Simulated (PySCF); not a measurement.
**C₂H₉B₂P: NMR shifts at several levels of theory**

Aim: compute the NMR shifts of C₂H₉B₂P (`BPB(C)C`) at several levels, and see how far they spread and what each costs.

The runs use PySCF 2.14.0, with density-fitted response routines of our own; the level of theory stands in each step. All values are computed, except where a source is named. Atoms are numbered from 0 throughout.

## Step 1: The starting structure

14 atoms, charge 0, multiplicity 1; geometry from: GFN2-xTB. The atoms were then displaced at random by about 0.01 Å, so the start is not that level's minimum.

Bonds of the start (Å): B0–P1 1.83, P1–B2 1.86, B2–C3 1.55, B2–C4 1.57, B0–H5 1.16, B0–H6 1.16, P1–H7 1.40, C3–H8 1.07, C3–H9 1.08, C3–H10 1.13, C4–H11 1.09, C4–H12 1.10, C4–H13 1.09.

## Step 2: Geometry optimisation at PBE0-D3(BJ)/def2-SVP

Job settings and geometry (Å):

```
{"job": {"xc": "PBE0", "basis": "def2-SVP", "d3": "d3bj", "grid": 1, "shake": 0.01, "kind": "geom"}, "charge": 0, "multiplicity": 1}
B      2.367440    -1.247500     0.114990
P      1.193610    -0.066430     0.870020
B     -0.469300     0.233920     0.101880
C     -1.209210    -0.968410    -0.532710
C     -1.074040     1.684980     0.127320
H      1.920420    -2.192090    -0.382580
H      3.510060    -1.043510     0.177490
H      1.815580     1.153970     1.140590
H     -1.324300    -0.835160    -1.589670
H     -0.780880    -1.942070    -0.345850
H     -2.274440    -1.024130    -0.149620
H     -0.440950     2.396640    -0.406390
H     -1.153030     2.088100     1.146020
H     -2.088110     1.746610    -0.279240
```

The run is started by

```console
OMP_NUM_THREADS=1 python probes_run.py task.json out
```

One launch serves the whole session: the jobs run in the order shown.

Log:

```text
step   0  E = -472.18298526  max force = 0.028127
step   1  E = -472.18823774  max force = 0.004746
step   2  E = -472.18840635  max force = 0.001016
step   3  E = -472.18845885  max force = 0.001556
step   4  E = -472.18851669  max force = 0.001591
step   5  E = -472.18860097  max force = 0.001295
step   6  E = -472.18867596  max force = 0.001066
step   7  E = -472.18876568  max force = 0.001425
step   8  E = -472.18880688  max force = 0.001679
step   9  E = -472.18882643  max force = 0.000612
step  10  E = -472.18883198  max force = 0.000220
optimisation converged
```

It took 92 s on 1 thread of Arm Neoverse N1, shared host; peak memory 0.5 GiB.

Along the way:

```tsv
step	energy from step 0 (eV)	largest force component (eV/Å)
0	0.0000	1.4463
1	-0.1429	0.2440
2	-0.1475	0.0522
3	-0.1489	0.0800
4	-0.1505	0.0818
5	-0.1528	0.0666
6	-0.1549	0.0548
7	-0.1573	0.0733
8	-0.1584	0.0863
9	-0.1589	0.0315
10	-0.1591	0.0113
```

Close pairs (by a distance rule), those that changed most:

```tsv
bond	before (Å)	after (Å)	change (Å)
B0–H5	1.157	1.205	+0.048
B0–H6	1.162	1.205	+0.042
C3–H8	1.072	1.104	+0.033
C3–H10	1.133	1.105	-0.028
B2–C3	1.548	1.568	+0.020
C3–H9	1.080	1.098	+0.018
P1–B2	1.856	1.873	+0.017
P1–H7	1.396	1.411	+0.015
```

The final coordinates are the input of the step that follows.

```tsv
at the end point	value
point group (found at 0.08 Å tolerance)	C1
rotational constants (GHz, main isotopes)	6.147, 2.437, 1.785
dipole moment (D)	1.66
```

## Step 3: Nuclear shieldings: PBE0/pcSseg-1

Job settings and geometry (Å):

```
{"job": {"kind": "nmr", "xc": "PBE0", "basis": "pcSseg-1", "pop": false}, "charge": 0, "multiplicity": 1}
B      2.464238    -1.322553     0.236265
P      1.408333     0.138550     0.455902
B     -0.378916     0.326045    -0.072188
C     -1.122510    -0.933501    -0.636707
C     -1.079678     1.726206     0.084054
H      1.957184    -2.320375    -0.210980
H      3.626553    -1.273460     0.549121
H      2.033141     1.309272     0.936609
H     -1.551171    -0.691911    -1.625058
H     -0.522246    -1.848942    -0.726152
H     -1.989442    -1.146657     0.014894
H     -0.546076     2.497721    -0.497266
H     -1.045708     2.068585     1.132686
H     -2.131072     1.720431    -0.240353
```

Method: GIAO PBE0/pcSseg-1 NMR shielding, non-relativistic, gas phase.

Log:

```text
coarse grid: 11552 points
cycle   1  E = -472.2723370332  dE =  1.501e-01  |g| = 4.073e-01  |ddm| = 3.110e+00
cycle   2  E = -472.2670564599  dE =  5.281e-03  |g| = 4.370e-01  |ddm| = 7.576e-01
cycle   3  E = -472.3194474862  dE = -5.239e-02  |g| = 2.984e-02  |ddm| = 4.098e-01
cycle   4  E = -472.3196486243  dE = -2.011e-04  |g| = 1.917e-02  |ddm| = 6.299e-02
cycle   5  E = -472.3197644516  dE = -1.158e-04  |g| = 3.445e-03  |ddm| = 2.379e-02
cycle   6  E = -472.3197675486  dE = -3.097e-06  |g| = 1.720e-03  |ddm| = 5.928e-03
final grid: 105112 points
cycle   7  E = -472.3463051396  dE = -2.428e-05  |g| = 7.886e-03  |ddm| = 2.481e-02
cycle   8  E = -472.3462973057  dE =  7.834e-06  |g| = 9.416e-03  |ddm| = 1.561e-02
cycle   9  E = -472.3463228937  dE = -2.559e-05  |g| = 5.439e-04  |ddm| = 9.115e-03
cycle  10  E = -472.3463229901  dE = -9.638e-08  |g| = 1.812e-04  |ddm| = 8.345e-04
cycle  11  E = -472.3463230006  dE = -1.048e-08  |g| = 4.481e-05  |ddm| = 2.394e-04
cycle  12  E = -472.3463230013  dE = -6.775e-10  |g| = 1.260e-05  |ddm| = 7.606e-05
converged SCF energy = -472.3463230013

GIAO shielding tensors (ppm)
atom      isotropic    diamagn.    paramagn.     s11        s22        s33       span
  0 B       40.493     196.628    -156.134    -40.179     16.117    145.541    185.720
  1 P      317.339     972.447    -655.109    111.159    391.821    449.035    337.876
  2 B       22.612     191.556    -168.944    -34.483    -17.184    119.503    153.986
  3 C      171.106     253.217     -82.111    148.633    180.408    184.277     35.644
  4 C      172.041     252.760     -80.720    153.206    177.710    185.205     31.999
  5 H       23.911      29.938      -6.027     17.624     25.870     28.240     10.615
  6 H       24.018      28.308      -4.290     18.396     26.271     27.386      8.990
  7 H       25.882      31.353      -5.471     22.221     25.017     30.408      8.187
  8 H       30.263      30.205       0.057     26.492     28.488     35.808      9.316
  9 H       29.383      32.092      -2.708     24.655     29.203     34.291      9.636
 10 H       30.301      30.248       0.053     26.606     28.357     35.940      9.334
 11 H       30.144      30.006       0.139     26.003     28.967     35.462      9.459
 12 H       30.128      30.112       0.017     25.988     28.970     35.428      9.440
 13 H       30.191      30.280      -0.089     26.224     29.190     35.159      8.935
```

It took 18 s on 1 thread of Arm Neoverse N1, shared host; peak memory 0.73 GiB.

The references, computed at this level on geometries of the same kind, shield at (ppm): ¹H TMS 31.27, ¹³C TMS 184.4, ³¹P H3PO4 310.1, ¹¹B BF3·OEt2 100.7. Their shielding less the atom's gives the shift. The references are single molecules in the gas phase, so shifts against H2O, NH3, PH3, H3PO4 or CFCl3 are not on the usual liquid scales and can be off by tens of ppm. Atoms listed in one row are averaged.

```tsv
atoms	environment	σ (ppm)	δ (ppm)	δ scaled to CDCl3
C3, C4	methyl carbon bonded to B	171.6	12.8	12.0
H5, H6	hydrogen on a boron bonded to P	23.96	7.30	–
H7	hydrogen on a phosphorus bonded to 2 B	25.88	5.39	–
H8, H9, H10, H11, H12, H13	hydrogen on a methyl carbon bonded to B	30.07	1.20	1.35
B2	boron bonded to 2 C, P	22.6	78.1	–
B0	boron bonded to P, 2 H	40.5	60.2	–
P1	phosphorus bonded to 2 B, H	317.3	-7.2	–
```

The scaled column applies a straight-line fit of computed shieldings to shifts measured in CDCl3 (root-mean-square error 0.21 ppm for H, 2.0 ppm for C).

## Step 4: Shielding tensors: mPW1PW91/pcSseg-1

Settings changed since step 3:

```diff
@@ -1,2 +1,2 @@
-{"job": {"kind": "nmr", "xc": "PBE0", "basis": "pcSseg-1", "pop": false}, "charge": 0, "multiplicity": 1}
+{"job": {"kind": "nmr", "xc": "mPW1PW91", "basis": "pcSseg-1", "pop": false}, "charge": 0, "multiplicity": 1}
 B      2.464238    -1.322553     0.236265
```

Method: GIAO mPW1PW91/pcSseg-1 NMR shielding, non-relativistic, gas phase.

Log:

```text
coarse grid: 11552 points
cycle   1  E = -472.5666082309  dE =  1.488e-01  |g| = 4.075e-01  |ddm| = 3.112e+00
cycle   2  E = -472.5621778082  dE =  4.430e-03  |g| = 4.342e-01  |ddm| = 7.587e-01
cycle   3  E = -472.6138538273  dE = -5.168e-02  |g| = 2.991e-02  |ddm| = 4.069e-01
cycle   4  E = -472.6140525694  dE = -1.987e-04  |g| = 1.940e-02  |ddm| = 6.303e-02
cycle   5  E = -472.6141709917  dE = -1.184e-04  |g| = 3.467e-03  |ddm| = 2.399e-02
cycle   6  E = -472.6141741981  dE = -3.206e-06  |g| = 1.661e-03  |ddm| = 5.873e-03
final grid: 105112 points
cycle   7  E = -472.6403193400  dE = -2.305e-05  |g| = 6.272e-03  |ddm| = 2.403e-02
cycle   8  E = -472.6403138306  dE =  5.509e-06  |g| = 7.518e-03  |ddm| = 1.290e-02
cycle   9  E = -472.6403305449  dE = -1.671e-05  |g| = 5.011e-04  |ddm| = 7.633e-03
cycle  10  E = -472.6403306281  dE = -8.323e-08  |g| = 1.583e-04  |ddm| = 7.436e-04
cycle  11  E = -472.6403306361  dE = -7.958e-09  |g| = 3.635e-05  |ddm| = 2.121e-04
cycle  12  E = -472.6403306365  dE = -4.529e-10  |g| = 9.270e-06  |ddm| = 6.285e-05
converged SCF energy = -472.6403306365

GIAO shielding tensors (ppm)
atom      isotropic    diamagn.    paramagn.     s11        s22        s33       span
  0 B       40.656     196.487    -155.830    -39.661     16.787    144.843    184.504
  1 P      316.144     972.679    -656.535    112.596    388.841    446.993    334.397
  2 B       22.811     191.639    -168.828    -33.706    -16.937    119.076    152.782
  3 C      170.349     253.276     -82.927    148.196    179.481    183.370     35.175
  4 C      171.260     252.786     -81.525    152.628    176.926    184.227     31.599
  5 H       24.016      30.001      -5.986     17.766     25.950     28.331     10.565
  6 H       24.120      28.365      -4.245     18.526     26.352     27.482      8.956
  7 H       26.004      31.435      -5.431     22.314     25.145     30.552      8.238
  8 H       30.320      30.278       0.043     26.574     28.562     35.825      9.252
  9 H       29.454      32.155      -2.701     24.751     29.288     34.322      9.570
 10 H       30.357      30.323       0.034     26.687     28.430     35.954      9.267
 11 H       30.202      30.073       0.130     26.084     29.047     35.475      9.391
 12 H       30.187      30.179       0.008     26.069     29.051     35.441      9.372
 13 H       30.251      30.329      -0.078     26.302     29.260     35.191      8.889
```

It took 19 s on 1 thread of Arm Neoverse N1, shared host; peak memory 0.73 GiB.

This run: δ C3 12.7, B2 78.0, B0 60.1, P1 -7.7, H5 7.25, H7 5.31 ppm (means over like atoms).

## Step 5: Shielding tensors: WP04/pcSseg-1

Settings changed since step 4:

```diff
@@ -1,2 +1,2 @@
-{"job": {"kind": "nmr", "xc": "mPW1PW91", "basis": "pcSseg-1", "pop": false}, "charge": 0, "multiplicity": 1}
+{"job": {"kind": "nmr", "xc": "WP04", "basis": "pcSseg-1", "pop": false}, "charge": 0, "multiplicity": 1}
 B      2.464238    -1.322553     0.236265
```

With the program's defaults for keys left out, this is: GIAO WP04/pcSseg-1 NMR shielding, non-relativistic, gas phase.

Log:

```text
coarse grid: 11552 points
cycle   1  E = -479.8672092170  dE =  6.333e-02  |g| = 6.426e-01  |ddm| = 3.251e+00
cycle   2  E = -479.8209229285  dE =  4.629e-02  |g| = 7.460e-01  |ddm| = 1.218e+00
cycle   3  E = -479.9753855427  dE = -1.545e-01  |g| = 6.760e-02  |ddm| = 7.050e-01
cycle   4  E = -479.9764880807  dE = -1.103e-03  |g| = 2.837e-02  |ddm| = 1.122e-01
cycle   5  E = -479.9767328746  dE = -2.448e-04  |g| = 9.172e-03  |ddm| = 3.847e-02
cycle   6  E = -479.9767588246  dE = -2.595e-05  |g| = 2.795e-03  |ddm| = 1.273e-02
cycle   7  E = -479.9767618152  dE = -2.991e-06  |g| = 4.638e-04  |ddm| = 3.812e-03
final grid: 105112 points
cycle   8  E = -480.0128861627  dE = -3.995e-05  |g| = 7.707e-03  |ddm| = 2.576e-02
cycle   9  E = -480.0128766784  dE =  9.484e-06  |g| = 9.791e-03  |ddm| = 1.322e-02
cycle  10  E = -480.0129013029  dE = -2.462e-05  |g| = 6.309e-04  |ddm| = 7.754e-03
cycle  11  E = -480.0129014308  dE = -1.279e-07  |g| = 2.160e-04  |ddm| = 9.953e-04
cycle  12  E = -480.0129014455  dE = -1.470e-08  |g| = 8.567e-05  |ddm| = 3.191e-04
cycle  13  E = -480.0129014482  dE = -2.681e-09  |g| = 1.867e-05  |ddm| = 1.247e-04
cycle  14  E = -480.0129014482  dE = -9.129e-11  |g| = 2.635e-06  |ddm| = 1.906e-05
converged SCF energy = -480.0129014482

GIAO shielding tensors (ppm)
atom      isotropic    diamagn.    paramagn.     s11        s22        s33       span
  0 B       36.325     197.133    -160.808    -40.861     16.730    133.107    173.968
  1 P      298.983     975.975    -676.992    127.130    354.955    414.864    287.733
  2 B       17.686     193.959    -176.272    -33.523    -21.265    107.846    141.369
  3 C      160.706     253.950     -93.244    142.373    168.999    170.745     28.372
  4 C      161.603     253.106     -91.503    145.510    165.976    173.324     27.814
  5 H       25.153      31.218      -6.065     19.453     26.774     29.233      9.780
  6 H       25.252      28.866      -3.614     20.093     27.208     28.456      8.363
  7 H       27.066      32.084      -5.018     23.211     26.420     31.568      8.356
  8 H       30.640      30.779      -0.139     27.171     29.048     35.703      8.532
  9 H       29.981      33.036      -3.054     25.561     29.879     34.504      8.942
 10 H       30.669      30.890      -0.221     27.284     28.923     35.801      8.516
 11 H       30.560      30.564      -0.004     26.731     29.557     35.392      8.661
 12 H       30.550      30.700      -0.150     26.729     29.563     35.359      8.630
 13 H       30.627      30.593       0.034     26.934     29.695     35.253      8.319
```

Run time: 19 s. Hardware: 1 thread of Arm Neoverse N1, shared host; peak memory 0.73 GiB.

This run: δ C3 11.3, B2 78.0, B0 59.4, P1 0.3, H5 6.36, H7 4.50 ppm (means over like atoms).

## Step 6: Nuclear shieldings: B97-2/pcSseg-1

Settings changed since step 5:

```diff
@@ -1,2 +1,2 @@
-{"job": {"kind": "nmr", "xc": "WP04", "basis": "pcSseg-1", "pop": false}, "charge": 0, "multiplicity": 1}
+{"job": {"kind": "nmr", "xc": "B97-2", "basis": "pcSseg-1", "pop": false}, "charge": 0, "multiplicity": 1}
 B      2.464238    -1.322553     0.236265
```

Level: GIAO B97-2/pcSseg-1 NMR shielding, non-relativistic, gas phase.

Log:

```text
coarse grid: 11552 points
cycle   1  E = -472.5642688435  dE =  1.261e-01  |g| = 4.103e-01  |ddm| = 3.125e+00
cycle   2  E = -472.5561327061  dE =  8.136e-03  |g| = 4.525e-01  |ddm| = 7.980e-01
cycle   3  E = -472.6129817753  dE = -5.685e-02  |g| = 3.151e-02  |ddm| = 4.319e-01
cycle   4  E = -472.6132155048  dE = -2.337e-04  |g| = 1.934e-02  |ddm| = 6.602e-02
cycle   5  E = -472.6133318849  dE = -1.164e-04  |g| = 3.959e-03  |ddm| = 2.416e-02
cycle   6  E = -472.6133363396  dE = -4.455e-06  |g| = 1.645e-03  |ddm| = 6.371e-03
final grid: 105112 points
cycle   7  E = -472.6322612715  dE = -3.590e-05  |g| = 4.657e-03  |ddm| = 2.612e-02
cycle   8  E = -472.6322548326  dE =  6.439e-06  |g| = 6.265e-03  |ddm| = 1.222e-02
cycle   9  E = -472.6322690116  dE = -1.418e-05  |g| = 5.999e-04  |ddm| = 7.448e-03
cycle  10  E = -472.6322691000  dE = -8.840e-08  |g| = 3.031e-04  |ddm| = 9.812e-04
cycle  11  E = -472.6322691291  dE = -2.907e-08  |g| = 3.580e-05  |ddm| = 3.597e-04
cycle  12  E = -472.6322691294  dE = -3.336e-10  |g| = 1.311e-05  |ddm| = 5.684e-05
converged SCF energy = -472.6322691294

GIAO shielding tensors (ppm)
atom      isotropic    diamagn.    paramagn.     s11        s22        s33       span
  0 B       44.453     196.587    -152.134    -32.998     21.879    144.478    177.475
  1 P      327.553     972.795    -645.242    135.932    392.679    454.050    318.118
  2 B       26.766     192.083    -165.317    -27.399    -11.257    118.953    146.352
  3 C      171.040     252.895     -81.856    150.231    179.867    183.022     32.792
  4 C      171.824     252.412     -80.588    154.192    176.759    184.521     30.329
  5 H       24.204      30.203      -5.999     18.123     26.073     28.417     10.294
  6 H       24.319      28.494      -4.176     18.861     26.490     27.604      8.743
  7 H       26.165      31.529      -5.364     22.435     25.301     30.759      8.324
  8 H       30.386      30.316       0.070     26.681     28.625     35.851      9.170
  9 H       29.551      32.221      -2.670     24.856     29.383     34.414      9.558
 10 H       30.420      30.367       0.054     26.795     28.494     35.972      9.176
 11 H       30.266      30.117       0.149     26.184     29.126     35.487      9.303
 12 H       30.251      30.226       0.025     26.169     29.129     35.455      9.286
 13 H       30.336      30.358      -0.021     26.414     29.326     35.269      8.855
```

Wall time 18 s (1 thread of Arm Neoverse N1, shared host); peak memory 0.73 GiB.

This run: δ C3 12.3, B2 75.1, B0 57.4, P1 -11.4, H5 7.11, H7 5.21 ppm (means over like atoms).

## Step 7: NMR shieldings: BHandHLYP/pcSseg-1

Settings changed since step 6:

```diff
@@ -1,2 +1,2 @@
-{"job": {"kind": "nmr", "xc": "B97-2", "basis": "pcSseg-1", "pop": false}, "charge": 0, "multiplicity": 1}
+{"job": {"kind": "nmr", "xc": "BHandHLYP", "basis": "pcSseg-1", "pop": false}, "charge": 0, "multiplicity": 1}
 B      2.464238    -1.322553     0.236265
```

Level: GIAO BHandHLYP/pcSseg-1 NMR shielding, non-relativistic, gas phase.

Log:

```text
coarse grid: 11552 points
cycle   1  E = -472.5104800243  dE =  2.599e-01  |g| = 3.207e-01  |ddm| = 3.048e+00
cycle   2  E = -472.5325556157  dE = -2.208e-02  |g| = 2.137e-01  |ddm| = 4.762e-01
cycle   3  E = -472.5443564376  dE = -1.180e-02  |g| = 3.427e-02  |ddm| = 1.966e-01
cycle   4  E = -472.5447206915  dE = -3.643e-04  |g| = 1.126e-02  |ddm| = 4.965e-02
cycle   5  E = -472.5447628222  dE = -4.213e-05  |g| = 1.894e-03  |ddm| = 1.471e-02
cycle   6  E = -472.5447641101  dE = -1.288e-06  |g| = 7.128e-04  |ddm| = 3.349e-03
final grid: 105112 points
cycle   7  E = -472.5655874853  dE = -1.147e-05  |g| = 2.796e-03  |ddm| = 1.014e-02
cycle   8  E = -472.5655882305  dE = -7.452e-07  |g| = 2.205e-03  |ddm| = 3.541e-03
cycle   9  E = -472.5655894162  dE = -1.186e-06  |g| = 1.041e-04  |ddm| = 1.498e-03
cycle  10  E = -472.5655894186  dE = -2.363e-09  |g| = 6.104e-05  |ddm| = 1.951e-04
cycle  11  E = -472.5655894196  dE = -1.056e-09  |g| = 5.959e-06  |ddm| = 7.435e-05
cycle  12  E = -472.5655894197  dE = -1.069e-11  |g| = 3.259e-06  |ddm| = 1.049e-05
converged SCF energy = -472.5655894197

GIAO shielding tensors (ppm)
atom      isotropic    diamagn.    paramagn.     s11        s22        s33       span
  0 B       41.484     195.837    -154.353    -39.915     20.419    143.948    183.863
  1 P      329.207     972.493    -643.287    134.765    390.075    462.779    328.014
  2 B       24.329     191.157    -166.827    -30.589    -16.317    119.894    150.483
  3 C      172.123     252.305     -80.182    151.558    181.252    183.560     32.003
  4 C      173.205     251.797     -78.592    155.775    177.704    186.135     30.360
  5 H       24.373      30.244      -5.871     18.310     26.085     28.724     10.414
  6 H       24.459      28.558      -4.099     19.005     26.471     27.901      8.895
  7 H       26.497      31.671      -5.174     22.502     25.607     31.383      8.881
  8 H       30.518      30.337       0.181     26.693     28.724     36.138      9.446
  9 H       29.700      32.277      -2.577     24.852     29.498     34.751      9.899
 10 H       30.549      30.394       0.156     26.811     28.588     36.249      9.438
 11 H       30.391      30.145       0.247     26.174     29.234     35.766      9.592
 12 H       30.376      30.254       0.122     26.162     29.236     35.730      9.568
 13 H       30.468      30.352       0.117     26.376     29.394     35.635      9.260
```

Run time: 18 s. Hardware: 1 thread of Arm Neoverse N1, shared host; peak memory 0.73 GiB.

In short: δ C3 11.3, B2 80.3, B0 63.1, P1 -12.0, H5 7.03, H7 4.95 ppm (means over like atoms).

## Step 8: NMR shieldings: CAM-B3LYP/pcSseg-1

Settings changed since step 7:

```diff
@@ -1,2 +1,2 @@
-{"job": {"kind": "nmr", "xc": "BHandHLYP", "basis": "pcSseg-1", "pop": false}, "charge": 0, "multiplicity": 1}
+{"job": {"kind": "nmr", "xc": "CAM-B3LYP", "basis": "pcSseg-1", "pop": false}, "charge": 0, "multiplicity": 1}
 B      2.464238    -1.322553     0.236265
```

Method: GIAO CAM-B3LYP/pcSseg-1 NMR shielding, non-relativistic, gas phase.

Log:

```text
coarse grid: 11552 points
cycle   1  E = -472.5030966555  dE =  2.600e-01  |g| = 3.329e-01  |ddm| = 3.063e+00
cycle   2  E = -472.5201906426  dE = -1.709e-02  |g| = 2.573e-01  |ddm| = 4.855e-01
cycle   3  E = -472.5368277039  dE = -1.664e-02  |g| = 2.785e-02  |ddm| = 2.069e-01
cycle   4  E = -472.5370761520  dE = -2.484e-04  |g| = 1.209e-02  |ddm| = 5.028e-02
cycle   5  E = -472.5371234598  dE = -4.731e-05  |g| = 2.020e-03  |ddm| = 1.524e-02
cycle   6  E = -472.5371248620  dE = -1.402e-06  |g| = 7.269e-04  |ddm| = 3.714e-03
final grid: 105112 points
cycle   7  E = -472.5696557221  dE = -1.851e-05  |g| = 3.562e-03  |ddm| = 1.151e-02
cycle   8  E = -472.5696565848  dE = -8.627e-07  |g| = 3.064e-03  |ddm| = 4.388e-03
cycle   9  E = -472.5696588166  dE = -2.232e-06  |g| = 1.354e-04  |ddm| = 1.967e-03
cycle  10  E = -472.5696588203  dE = -3.734e-09  |g| = 8.449e-05  |ddm| = 2.489e-04
cycle  11  E = -472.5696588223  dE = -1.974e-09  |g| = 8.937e-06  |ddm| = 9.803e-05
cycle  12  E = -472.5696588223  dE = -2.751e-11  |g| = 3.948e-06  |ddm| = 1.537e-05
converged SCF energy = -472.5696588223

GIAO shielding tensors (ppm)
atom      isotropic    diamagn.    paramagn.     s11        s22        s33       span
  0 B       34.629     196.491    -161.861    -50.816     11.181    143.523    194.340
  1 P      309.085     972.580    -663.495    100.694    378.466    448.096    347.402
  2 B       16.969     191.645    -174.676    -41.523    -25.792    118.223    159.746
  3 C      170.215     251.965     -81.750    148.421    179.719    182.505     34.084
  4 C      171.300     251.371     -80.071    152.966    176.229    184.706     31.740
  5 H       24.060      30.240      -6.180     17.668     26.004     28.509     10.841
  6 H       24.151      28.394      -4.243     18.414     26.408     27.630      9.216
  7 H       26.217      31.422      -5.205     22.415     25.407     30.829      8.414
  8 H       30.378      30.176       0.202     26.618     28.674     35.843      9.225
  9 H       29.532      32.186      -2.654     24.801     29.346     34.449      9.648
 10 H       30.415      30.232       0.183     26.733     28.548     35.964      9.231
 11 H       30.257      29.977       0.281     26.140     29.135     35.497      9.357
 12 H       30.242      30.086       0.156     26.127     29.136     35.462      9.335
 13 H       30.330      30.234       0.096     26.352     29.341     35.296      8.944
```

It took 25 s on 1 thread of Arm Neoverse N1, shared host; peak memory 0.73 GiB.

This run: δ C3 11.7, B2 82.4, B0 64.7, P1 -9.9, H5 7.22, H7 5.11 ppm (means over like atoms).

(Continued in part 2 of 2.)
